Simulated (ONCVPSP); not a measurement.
# An ONCV potential for silicon, from input to tests

Do these settings give a usable potential? It is generated, then checked for transferability, scattering, ghosts and hardness.

Method: ONCVPSP 4.0.1.1 (patched build), PBE, scalar-relativistic.

## 1. The atom and the settings

Typed settings, in words:

```json
{
 "element": "silicon (Si, Z = 14)",
 "type": "optimised norm-conserving Vanderbilt (ONCV)",
 "frozen core": "[Ne]",
 "valence charge": "4",
 "reference configuration": "3s2 3p2",
 "partial waves": "3s: rc 1.30 bohr, ncon 3, nbas 7, qcut 4.5 1/bohr, 2 projectors, debl 1.8 Ha; 3p: rc 2.00 bohr, ncon 4, nbas 7, qcut 3.8 1/bohr, 3 projectors, debl 0.4 Ha; d scattering state at 0.06 Ha: rc 1.70 bohr, ncon 4, nbas 8, qcut 4.8 1/bohr, 2 projectors, debl 0.7 Ha",
 "local potential": "polynomial inside 1.05 bohr (lpopt 5, dvloc0 1 Ha)",
 "core correction": "Teter function, fcfact 3.25, rcfact 1.25"
}
```

The outer shells as boxes (Hund's rule for the drawing; the calculation is spin-unpolarised):

```
[Ne] core
3s [↑↓]
3p [↑ ][↑ ][  ]
```

The nodes and maxima of the atom's own shells, from an earlier all-electron run, set the scale for the radii.

All-electron outer shells of the reference configuration (PBE, scalar-relativistic, ld1.x):

```csv
shell,level (eV),outermost node (bohr),outermost maximum (bohr)
2s,-139.50,0.15,0.45
2p,-95.56,–,0.39
3s,-10.81,0.72,1.80
3p,-4.08,0.72,2.17
```

## 2. Generating the potential

File Si.dat:

```
# ATOM AND REFERENCE CONFIGURATION
# atsym  z   nc   nv     iexc    psfile
  Si 14.00    3    2        4      upf
#
#   n    l    f
    1    0    2.00
    2    0    2.00
    2    1    6.00
    3    0    2.00
    3    1    2.00
#
# PSEUDOPOTENTIAL AND OPTIMIZATION
# lmax
    2
#
#   l,   rc,      ep,       ncon, nbas, qcut
    0    1.30    0.00    3    7    4.50
    1    2.00    0.00    4    7    3.80
    2    1.70    0.06    4    8    4.80
#
# LOCAL POTENTIAL
# lloc, lpopt,  rc(5),   dvloc0
    4    5    1.05    1.00
#
# VANDERBILT-KLEINMAN-BYLANDER PROJECTORs
# l, nproj, debl
    0    2    1.80
    1    3    0.40
    2    2    0.70
#
# MODEL CORE CHARGE
# icmod, fcfact, rcfact
    3    3.25    1.25
#
# LOG DERIVATIVE ANALYSIS
# epsh1, epsh2, depsh
   -2.00    5.00    0.02
#
# OUTPUT GRID
# rlmax, drl
    6.00    0.01
#
# TEST CONFIGURATIONS
# ncnf
    4
# nvcnf
#   n    l    f
    2
    3    0    2.00
    3    1    1.00
#
    2
    3    0    2.00
    3    1    0.00
#
    2
    3    0    1.00
    3    1    0.00
#
    2
    3    0    2.00
    3    1    1.50
#
```

The run is started by

```
$ oncvpsp.x < Si.dat > Si.out
```

Output in Si.out (without the consistency checks and plot data):

```text
ONCVPSP  (Optimized Norm-Conservinng Vanderbilt PSeudopotential)
scalar-relativistic version 4.0.1.1, modified

#   n    l    f        energy (Ha)
    1    0    2.00    -6.5631993E+01
    2    0    2.00    -5.1265474E+00
    2    1    6.00    -3.5117357E+00
    3    0    2.00    -3.9736459E-01
    3    1    2.00    -1.4998149E-01

Reference configufation results
  iterations    26
  all-electron total energy (Ha)   -2.89836820D+02

Begin loop to  construct optimized pseudo wave functions
and semi-local pseudopoentials for all angular momenta

   Wellstate for l =  0  n =  4
     eigenvalue =   1.4026
     asymptotic potential =   1.9026
     half-point radius =  2.7518

Calculating optimized projector #   1

 for l=   0

    Fraction of norm inside rc  0.125511
    Optimizing pswf for qcut=   4.50 a_B^-1,  ecut=  10.13 Ha
    Residual kinetic energy error=  1.11D-03 Ha

    Energy error per electron        Cutoff
         Ha          eV             Ha
         0.01000     0.27211        4.83
         0.00100     0.02721       12.51
         0.00010     0.00272       80.57
         0.00001     0.00027      128.02

Calculating optimized projector #   2

 for l=   0

    Fraction of norm inside rc  0.129241
    Optimizing pswf for qcut=   4.50 a_B^-1,  ecut=  10.13 Ha
    Residual kinetic energy error=  1.36D-02 Ha

    Energy error per electron        Cutoff
         Ha          eV             Ha
         0.01000     0.27211       11.29
         0.00100     0.02721       50.85
         0.00010     0.00272      133.37
         0.00001     0.00027      159.70

   Wellstate for l =  1  n =  4
     eigenvalue =   0.2500
     asymptotic potential =   0.7500
     half-point radius =  7.4519

   Wellstate for l =  1  n =  5
     eigenvalue =   0.6500
     asymptotic potential =   1.1500
     half-point radius =  7.6995

Calculating optimized projector #   1

 for l=   1

    Fraction of norm inside rc  0.281306
    Optimizing pswf for qcut=   3.80 a_B^-1,  ecut=   7.23 Ha
    Residual kinetic energy error=  1.16D-04 Ha

    Energy error per electron        Cutoff
         Ha          eV             Ha
         0.01000     0.27211        2.05
         0.00100     0.02721        3.10
         0.00010     0.00272        7.51
         0.00001     0.00027       28.73

Calculating optimized projector #   2

 for l=   1

    Fraction of norm inside rc  0.134751
    Optimizing pswf for qcut=   3.80 a_B^-1,  ecut=   7.23 Ha
    Residual kinetic energy error=  9.12D-05 Ha

    Energy error per electron        Cutoff
         Ha          eV             Ha
         0.01000     0.27211        2.12
         0.00100     0.02721        3.22
         0.00010     0.00272        6.93
         0.00001     0.00027       39.54

Calculating optimized projector #   3

 for l=   1

    Fraction of norm inside rc  0.108712
    Optimizing pswf for qcut=   3.80 a_B^-1,  ecut=   7.23 Ha
    Residual kinetic energy error=  1.44D-04 Ha

    Energy error per electron        Cutoff
         Ha          eV             Ha
         0.01000     0.27211        2.43
         0.00100     0.02721        3.62
         0.00010     0.00272        8.96
         0.00001     0.00027       28.93

   Wellstate for l =  2  n =  3
     eigenvalue =   0.0600
     asymptotic potential =   0.5600
     half-point radius = 19.5967

   Wellstate for l =  2  n =  4
     eigenvalue =   0.7600
     asymptotic potential =   1.2600
     half-point radius =  5.2873

Calculating optimized projector #   1

 for l=   2

    Fraction of norm inside rc  0.010517
    Optimizing pswf for qcut=   4.79 a_B^-1,  ecut=  11.47 Ha
    Residual kinetic energy error=  9.98D-05 Ha

    Energy error per electron        Cutoff
         Ha          eV             Ha
         0.01000     0.27211        1.78
         0.00100     0.02721        6.24
         0.00010     0.00272       11.54
         0.00001     0.00027       56.45

Calculating optimized projector #   2

 for l=   2

    Fraction of norm inside rc  0.164268
    Optimizing pswf for qcut=   4.79 a_B^-1,  ecut=  11.47 Ha
    Residual kinetic energy error=  3.64D-03 Ha

    Energy error per electron        Cutoff
         Ha          eV             Ha
         0.01000     0.27211        9.22
         0.00100     0.02721       14.15
         0.00010     0.00272       43.69
         0.00001     0.00027      102.11

Construct Vanderbilt / Kleinmman-Bylander projectors

B matrix Hermiticity error, ll=   0
   1   2    7.9096E-05

  Orthonormal projector coefficients -1.0704E+01  3.4064E+00

B matrix Hermiticity error, ll=   1
   1   2    8.8313E-06
   1   3   -1.8201E-05
   2   3    7.2422E-06

  Orthonormal projector coefficients -4.1568E+01  2.6580E+00  2.6724E-01

B matrix Hermiticity error, ll=   2
   1   2    2.8335E-06

  Orthonormal projector coefficients -1.3948E+01 -1.7127E+00

Model core correction analysis
  based on d2Exc/dn_idn_j

d2excae - all-electron derivatives

   -3.640456D-02   -2.812840D-02
   -2.812867D-02   -2.725833D-02

d2excps - pseudofunction derivatives with no core correction

   -3.914824D-02   -2.942934D-02
   -2.943201D-02   -2.776683D-02

rms 2nd derivative error    1.671639E-03

rmatch, rhocmatch    1.1982    0.6675

Teter function model core charge with specified parameters

d2excps - pseudofunction derivatives with core correction

   -3.709858D-02   -2.847526D-02
   -2.847782D-02   -2.736373D-02

rms 2nd derivative error    4.286574E-04

Pseudoatom total energy   -3.756160

Diagnostic tests using Vanderbilt-Kleinman-Bylander pseudopotentials
  1 or more projectors used as specified by nproj input data

   l    rcore       rmatch      e in        delta e   norm test  slope test

   0   1.3028551   1.3424126  -0.3973646  -0.0000565   0.9999065   1.0002086
run_diag: lschvkbbe ERROR   2   1   0  60  1.40263542E+00  1.21237188E+00
   0   1.3028551   1.3424126   1.4026354  -0.1902635   0.0709709   0.0975639

   1   2.0042446   2.0650978  -0.1499815   0.0000001   1.0000155   0.9999919
   1   2.0042446   2.0650978   0.2500185   0.0000016   1.0000630   1.0000630
   1   2.0042446   2.0650978   0.6500185   0.0000016   1.0000849   1.0000849

   2   1.7053175   1.7570946   0.0600000   0.0000062   1.0000359   1.0000359
   2   1.7053175   1.7570946   0.7600000   0.0000092   1.0000628   1.0000628

 Testing for bound ghosts
   n   l    E NL Schr. Eq   E Basis Diag.   E Cutoff

       0                       -5.028603    152.63  WARNING - GHOST(-)
   1   0       -0.397421       -0.342805    152.63

       1                       -6.695193     74.87  WARNING - GHOST(-)
   2   1       -0.149981       -0.137852     74.87

 Testing for highly-localized positive-energy ghosts
       l    <radius>/rc     E Basis Diag.   E Cutoff

Test configuration 0

   n   l     f        eae           eps        diff
   1   0  2.0000  -65.63199305
   2   0  2.0000   -5.12654738
   2   1  6.0000   -3.51173570
   3   0  2.0000   -0.39736459   -0.39742107   -5.65D-05
   3   1  2.0000   -0.14998149   -0.14998139    9.82D-08

    Total energies and differences
      AE_ref= -2.89836820D+02  AE_tst= -2.89836820D+02  dif=  0.00D+00
      PS_ref= -3.75615970D+00  PS_tst= -3.75615970D+00  dif= -7.55D-15
      PSP excitation error=  7.55D-15

Test configuration 1

   n   l     f        eae           eps        diff
   1   0  2.0000  -65.98789348
   2   0  2.0000   -5.47570426
   2   1  6.0000   -3.86146401
   3   0  2.0000   -0.69950321   -0.69958485   -8.16D-05
   3   1  1.0000   -0.42834919   -0.42837754   -2.84D-05

    Total energies and differences
      AE_ref= -2.89836820D+02  AE_tst= -2.89552380D+02  dif=  2.84D-01
      PS_ref= -3.75615970D+00  PS_tst= -3.47168922D+00  dif=  2.84D-01
      PSP excitation error= -3.02D-05

Test configuration 2

   n   l     f        eae           eps        diff
   1   0  2.0000  -66.43699071
   2   0  2.0000   -5.90942986
   2   1  6.0000   -4.29635628
   3   0  2.0000   -1.04868596   -1.04853981    1.46D-04

    Total energies and differences
      AE_ref= -2.89836820D+02  AE_tst= -2.88964655D+02  dif=  8.72D-01
      PS_ref= -3.75615970D+00  PS_tst= -2.88396348D+00  dif=  8.72D-01
      PSP excitation error= -3.06D-05

Test configuration 3

   n   l     f        eae           eps        diff
   1   0  2.0000  -67.01663042
   2   0  2.0000   -6.46352154
   2   1  6.0000   -4.85157200
   3   0  1.0000   -1.45115744   -1.44572429    5.43D-03

    Total energies and differences
      AE_ref= -2.89836820D+02  AE_tst= -2.87716225D+02  dif=  2.12D+00
      PS_ref= -3.75615970D+00  PS_tst= -1.63720841D+00  dif=  2.12D+00
      PSP excitation error=  1.64D-03

Test configuration 4

   n   l     f        eae           eps        diff
   1   0  2.0000  -65.79727539
   2   0  2.0000   -5.28940404
   2   1  6.0000   -3.67481114
   3   0  2.0000   -0.54123268   -0.54130487   -7.22D-05
   3   1  1.5000   -0.28211053   -0.28212822   -1.77D-05

    Total energies and differences
      AE_ref= -2.89836820D+02  AE_tst= -2.89729458D+02  dif=  1.07D-01
      PS_ref= -3.75615970D+00  PS_tst= -3.64878816D+00  dif=  1.07D-01
      PSP excitation error= -9.51D-06
```

It took 5.2 s on 1 thread of Neoverse-N1, shared host.

All-electron and pseudo partial waves u(r) = r·R(r), from the program's wave files:

```csv
r (bohr),3p AE,3p PS,3s AE,3s PS
0.100,-0.1012,0.0037,0.1224,0.0192
0.200,-0.2139,0.0147,-0.1306,0.0418
0.300,-0.2580,0.0329,-0.2997,0.0693
0.400,-0.2407,0.0581,-0.3366,0.1018
0.500,-0.1834,0.0895,-0.2775,0.1406
0.600,-0.1041,0.1263,-0.1642,0.1874
0.700,-0.0156,0.1674,-0.0274,0.2421
0.800,0.0743,0.2113,0.1128,0.3015
0.900,0.1605,0.2571,0.2448,0.3616
1.000,0.2403,0.3039,0.3622,0.4215
1.100,0.3123,0.3508,0.4624,0.4834
1.200,0.3759,0.3970,0.5450,0.5482
1.300,0.4314,0.4414,0.6109,0.6110
1.400,0.4791,0.4828,0.6615,0.6616
1.500,0.5191,0.5200,0.6981,0.6982
1.600,0.5517,0.5517,0.7220,0.7221
1.700,0.5775,0.5774,0.7349,0.7349
1.800,0.5970,0.5969,0.7382,0.7382
1.900,0.6107,0.6107,0.7336,0.7336
2.000,0.6193,0.6193,0.7224,0.7224
2.100,0.6235,0.6235,0.7059,0.7058
2.200,0.6237,0.6237,0.6852,0.6852
2.300,0.6205,0.6205,0.6613,0.6613
2.400,0.6144,0.6144,0.6352,0.6351
2.500,0.6059,0.6059,0.6074,0.6074
2.600,0.5953,0.5953,0.5786,0.5786
```

Densities times 4π (e/bohr³); a dash where the program caps the true core:

```csv
r (bohr),pseudo valence,true core,model core
0.100,0.07624,–,2.139
0.300,0.1306,–,1.91
0.500,0.2223,–,1.519
0.700,0.3535,–,1.071
0.900,0.4862,–,0.6626
1.100,0.5896,1.251,0.355
1.300,0.6723,0.3499,0.161
1.500,0.6736,0.09958,0.05955
1.700,0.6045,0.02874,0.01675
1.900,0.5048,0.008404,0.00307
2.100,0.4022,0.002487,0.0002124
2.300,0.3109,0.0007431,8.736e-06
2.500,0.2355,0.0002242,4.59e-05
```

## 3. Transferability, from the output's test configurations

Energies count from the reference configuration 3s2 3p2; the error is all-electron less pseudo.

| valence configuration | charge | ΔE all-electron (eV) | error AE − PS (meV) |
| --- | --- | --- | --- |
| 3s2 3p1 | +1 | 7.740 | -0.8 |
| 3s2 3p0 | +2 | 23.733 | -0.8 |
| 3s1 3p0 | +3 | 57.704 | +45 |
| 3s2 3p1.5 | +0.5 | 2.921 | -0.3 |

## 4. Logarithmic derivatives

Taken from the files of the generation run. The phase is arctan(r·R′/R) of the radial function R, unwrapped, with energies in Ha. A pole is an energy at which the radial function vanishes at the test radius. The pseudo phase is shifted by a multiple of π to meet the all-electron one at the reference energy. Levels narrower than the energy grid can be missing from the poles. The last column is the largest difference on the grid between −0.5 and +0.5 Ha.

```tsv
channel	radius (bohr)	reference (Ha)	poles AE	poles PS	window around the reference with phases within 0.05 rad (Ha)	largest difference near zero (rad)
s	1.32	-0.40	none	none	the whole range	0.000
p	2.03	-0.15	1.42	1.42	below 3.2	0.000
d	1.73	0.06	2.52	2.51	below 4.0	0.000
```

Phases (rad) along the scan:

```csv
E (Ha),s AE,s PS,p AE,p PS
-1.98,0.970,0.970,1.185,1.184
-1.62,0.869,0.868,1.108,1.108
-1.26,0.732,0.732,0.981,0.981
-0.90,0.545,0.545,0.733,0.733
-0.54,0.290,0.290,0.177,0.177
-0.18,-0.027,-0.027,-0.640,-0.640
0.18,-0.359,-0.359,-1.115,-1.115
0.54,-0.645,-0.645,-1.335,-1.335
0.90,-0.862,-0.862,-1.457,-1.457
1.26,-1.018,-1.018,-1.540,-1.540
1.62,-1.133,-1.133,-1.608,-1.608
1.98,-1.218,-1.218,-1.673,-1.673
2.34,-1.284,-1.284,-1.748,-1.750
2.70,-1.336,-1.336,-1.855,-1.861
3.06,-1.379,-1.379,-2.053,-2.081
3.42,-1.415,-1.415,-2.563,-2.732
3.78,-1.445,-1.445,-3.628,-3.889
4.14,-1.472,-1.472,-4.190,-4.330
4.50,-1.496,-1.496,-4.397,-4.498
4.86,-1.517,-1.517,-4.499,-4.590
```

## 5. Convergence and ghost test

Read off the output, the cutoffs (Ha) at which the residual kinetic energy of the hardest occupied pseudo-wave falls to 1 and 0.1 mHa per electron: 13 Ha and 81 Ha.

The program's own ghost test: GHOST(-) flagged for s at -136.8 eV, p at -182.2 eV; no localised positive-energy state flagged.

Cutoff (Ha) at which the first wave of each channel reaches a given error (Ha per electron):

```
  error      s     p     d
1.0e-02    4.8   2.1   1.8
3.2e-03    6.2   2.6   3.6
1.0e-03   12.5   3.1   6.2
3.2e-04   48.0   4.2   8.8
1.0e-04   80.6   7.5  11.5
3.2e-05   92.1  15.5  21.9
1.0e-05  128.0  28.7  56.5
```

## 6. Outcome

```
                                                quantity                             value
  cutoffs for 1 and 0.1 mHa per electron, occupied waves                   13 Ha and 81 Ha
                                            bound ghosts  s at -136.84 eV, p at -182.19 eV
                                          GHOST(+) flags                none at low energy
                            largest test error (AE − PS)              +45 meV, for 3s1 3p0
largest phase difference near zero energy, channels read                         0.000 rad
 rms error of d²Exc/dn², without and with the model core                 1.67 and 0.43 mHa
```

What this shows: A bound ghost (s, p) makes it unfit for use: electrons can fall into a state that the atom doesn't have. Close by lies the frozen 2s level (-139.5 eV). By total energies transferability is fair: the largest error is 45 meV on 57.7 eV, for 3s1 3p0. That test lies far up in energy; among those under 40 eV, nearer to bonding, the largest error is 0.8 meV. It counts as soft on the atom at that tolerance, with 13 Ha needed at the looser tolerance. The tighter tolerance needs 81 Ha, and converged work needs a cutoff nearer that. At the looser tolerance the 3s wave is the slowest; 3p needs 3 Ha. Near zero energy the phases of the channels with partial waves agree within 0.001 rad. These are tests on the free atom; a crystal test is still owed.
